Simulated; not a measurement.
# NbPdO2: a trial structure relaxed

Aim: relax NbPdO2 from this start, MAX phase (211) type (P6_3/mmc, No. 194), and see where it ends.

Computed with an electronic-structure code (DFT PBE, scalar-relativistic, plane waves, PAW, unless a step's input says otherwise).

1 further run of the same task is left out (set aside as unsound or not needed).

## (1) The starting structure

It takes space group P6_3/mmc (No. 194, hexagonal). The conventional cell has a = 2.797 Å, b = 2.797 Å, c = 12.516 Å, α = 90.00°, β = 90.00°, γ = 120.00°. Around Nb (site symmetry -6m2) lie 6 O at 2.61 Å and 6 Nb at 2.80 Å. Pd (site symmetry -3m) is surrounded by 6 O at 1.94 Å. Around O (site symmetry 3m) lie 3 Pd at 1.94 Å and 3 Nb at 2.61 Å.

Coordinates:

```cif
data_structure
_symmetry_space_group_name_H-M 'P 1'
_symmetry_Int_Tables_number 1
_cell_length_a 2.7965
_cell_length_b 2.7965
_cell_length_c 12.5158
_cell_angle_alpha 90.000
_cell_angle_beta 90.000
_cell_angle_gamma 120.000
_cell_volume 84.77
loop_
_atom_site_label
_atom_site_type_symbol
_atom_site_fract_x
_atom_site_fract_y
_atom_site_fract_z
_atom_site_occupancy
Nb1 Nb 0.33333 0.66667 0.75000 1
Nb2 Nb 0.66667 0.33333 0.25000 1
Pd1 Pd 0.00000 0.00000 0.50000 1
Pd2 Pd 0.00000 0.00000 0.00000 1
O1 O 0.33333 0.66667 0.41400 1
O2 O 0.66667 0.33333 0.91400 1
O3 O 0.66667 0.33333 0.58600 1
O4 O 0.33333 0.66667 0.08600 1
```

## (2) Quick check of gap, pressure and forces

Input file input.yaml:

```yaml
crystal:
  lattice:
    - [2.7965077584, 0.0, 0.0]
    - [-1.3982538792, 2.4218467606, 0.0]
    - [0.0, 0.0, 12.5158389185]
  atoms:
    - { symbol: Nb, position: [0.3333333333, 0.6666666667, 0.75] }
    - { symbol: Nb, position: [0.6666666667, 0.3333333333, 0.25] }
    - { symbol: Pd, position: [0.0, 0.0, 0.5] }
    - { symbol: Pd, position: [0.0, 0.0, 0.0] }
    - { symbol: O, position: [0.3333333333, 0.6666666667, 0.414] }
    - { symbol: O, position: [0.6666666667, 0.3333333333, 0.914] }
    - { symbol: O, position: [0.6666666667, 0.3333333333, 0.586] }
    - { symbol: O, position: [0.3333333333, 0.6666666667, 0.086] }
basis:
  ecutwfc: 420
kpoints:
  mp_grid: { grid: [6, 6, 2] }
hamiltonian:
  xc: pbe
scf:
  occupations: { method: gaussian, width: 0.1 }
  lower_state_search: "off"
output:
  forces: true
  stress: true
  eigenvalues: true
```

Launch:

```
$ dft run input.yaml --threads 1 --pin off --max-ram 2560MiB --backend cpu --events-out ev --progress --plain --runs-dir out
```

What it wrote (excerpt; [...] marks lines left out):

```text
[...]
SCF converged after 8 iterations
Free energy (F): -25307.537672 eV
[...]
E sigma→0 (E₀):  -25307.516152 eV
Entropy (-TS):   -0.043039 eV (-5.380 meV/atom)
Fermi energy:    19.317304 eV
[...]
--- Forces (eV/Å), atoms counted from 1 ---
  atom   1  Nb    -0.00000000    -0.00000000     0.00000000
  atom   2  Nb     0.00000000     0.00000000    -0.00000000
  atom   3  Pd     0.00000000     0.00000000     0.00000000
  atom   4  Pd     0.00000000    -0.00000000     0.00000000
  atom   5  O      0.00000000    -0.00000000    -5.09088003
  atom   6  O      0.00000000     0.00000000    -5.09088003
  atom   7  O     -0.00000000     0.00000000     5.09088003
  atom   8  O     -0.00000000    -0.00000000     5.09088003
[...]
--- Stress (GPa, compression-positive) ---
       59.240725       0.000000      -0.000000
        0.000000      59.240725      -0.000000
       -0.000000      -0.000000      44.769367
  P = ⅓ Tr σ = 54.4169 GPa (544.169 kbar)
--- Band table (eV; the first three rows and the last of 14) ---
[...]
```

Run time: 5.6 s. Hardware: 1 thread of Arm Neoverse V1, shared host; peak memory 0.32 GiB.

The probe gives pressure 54.4 GPa, largest force 5.09 eV/Å, gap on this mesh none (metal). With stress or forces this large, a rough relaxation on a coarse mesh goes ahead of the careful one.

(Part 1 of 4 ends here.)
